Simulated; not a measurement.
# Y2Pd: one candidate structure, part 3 of 3

Where does Y2Pd go from the start given, TbCd2 type (P6/mmm, No. 191)?

DFT PBE, scalar-relativistic, plane waves, PAW. Earlier steps stand in the parts before.

### 4 Relaxing cell and atoms

Contents of input.yaml:

```yaml
crystal:
  lattice:
    - [5.0580724046, 0.0, 0.0]
    - [-2.5290362023, 4.3804191965, 0.0]
    - [0.0, 0.0, 3.104458356]
  atoms:
    - { symbol: "Y", position: [0.3333333333, 0.6666666667, 0.5] }
    - { symbol: "Y", position: [0.6666666667, 0.3333333333, 0.5] }
    - { symbol: Pd, position: [0.0, 0.0, 0.0] }
basis:
  ecutwfc: 420
kpoints:
  mp_grid: { grid: [12, 12, 14] }
hamiltonian:
  xc: pbe
scf:
  occupations: { method: gaussian, width: 0.1 }
output:
  forces: true
  stress: true
  eigenvalues: true
relax:
  adjacent_minimum: "off"
  f_tol: 0.01
  max_steps: 80
  cell: { stress_tol: 0.05 }
```

Started as:

```bash
$ dft run input.yaml --threads 1 --pin off --max-ram 2560MiB --backend cpu --events-out ev --progress --plain --runs-dir out
```

Output, cut to the lines that bear on the results:

```text
Warning: RAYON_NUM_THREADS=1 ignored (pool sized by the plan → 1); use --threads N
[...]
Pseudopotentials: kind: paw
Pseudopotential: Y, paw, valence charge 11, recommended cutoff 420 eV (normal), Y.paw
Pseudopotential: Pd, paw, valence charge 18, recommended cutoff 420 eV (normal), Pd.paw
Functional definition: PBE
[...]
Crystal: 3 atoms, lattice volume = 68.784 Å³
[...]
  F+E_penalty+E_count = -14670.21147138 eV   max|allowed force component| = 7.401e-17 eV/Å   (the final SCF, on the basis selected at the relaxed cell)
  cell:  # Å, volume = 68.7004 Å³
    - [5.055278966406697, 0.0, 0.0]
    - [-2.5276394832033486, 4.37800000812534, 0.0]
    - [0.0, 0.0, 3.1041195370155847]
  atoms:
    - { symbol: Y, position: [0.33333333333333337, 0.6666666666666667, 0.5000000000000001] }
    - { symbol: Y, position: [0.6666666666666667, 0.33333333333333337, 0.5000000000000001] }
    - { symbol: Pd, position: [4.051896145407905e-35, 4.8851994853010524e-36, 0.0] }
```

It took 42 s on 1 thread of Intel Xeon Platinum 8259CL at 2.50GHz (Skylake/Cascade Lake), shared host; peak memory 0.56 GiB.

The steps of the relaxation:

| step | E - E(step 1) (eV/cell) | largest force component (eV/Å) | pressure (GPa) | volume (Å³) |
| --- | --- | --- | --- | --- |
| 1 | 0.0000 | 0.0000 | -0.05 | 68.78 |
| 2 | 0.0000 | 0.0000 | 0.02 | 68.70 |
| 3 | 0.0000 | 0.0000 | 0.02 | 68.70 |

Step 1 is the start. Step 3 repeats the geometry before it on a plane-wave basis chosen anew for that cell, so its energy need not be comparable with the rows above.

|  | before | after | change |
| --- | --- | --- | --- |
| a (Å) | 5.058 | 5.055 | -0.1 % |
| b (Å) | 5.058 | 5.055 | -0.1 % |
| c (Å) | 3.104 | 3.104 | 0.0 % |
| volume (Å³/atom) | 22.93 | 22.90 | -0.1 % |
| shortest distance (Å) | 2.920 | 2.919 | -0.1 % |
| space group (0.01 Å) | P6/mmm | P6/mmm | same |

The run keeps the 24 symmetry operations of the start, so it could not have lowered the symmetry.

### 5 Results

The summary covers parts 1 to 3. Changes of volume or cell count from the first structure of part 1.

Formation energies count from the elements, computed with the same settings in runs not shown here.

```
                          quantity                                                                       value
                              cell  a = 5.055 Å, b = 5.055 Å, c = 3.104 Å, α = 90.00°, β = 90.00°, γ = 120.00°
                       space group                                                            P6/mmm (No. 191)
                            volume                                                               22.90 Å³/atom
                   gap on the mesh                                                                none (metal)
formation energy from the elements                                                              -0.004 eV/atom
```

**Reading.** The space group stayed P6/mmm, and from the first guess the volume went from 20.88 to 22.90 Å³/atom. Its formation energy is near zero.
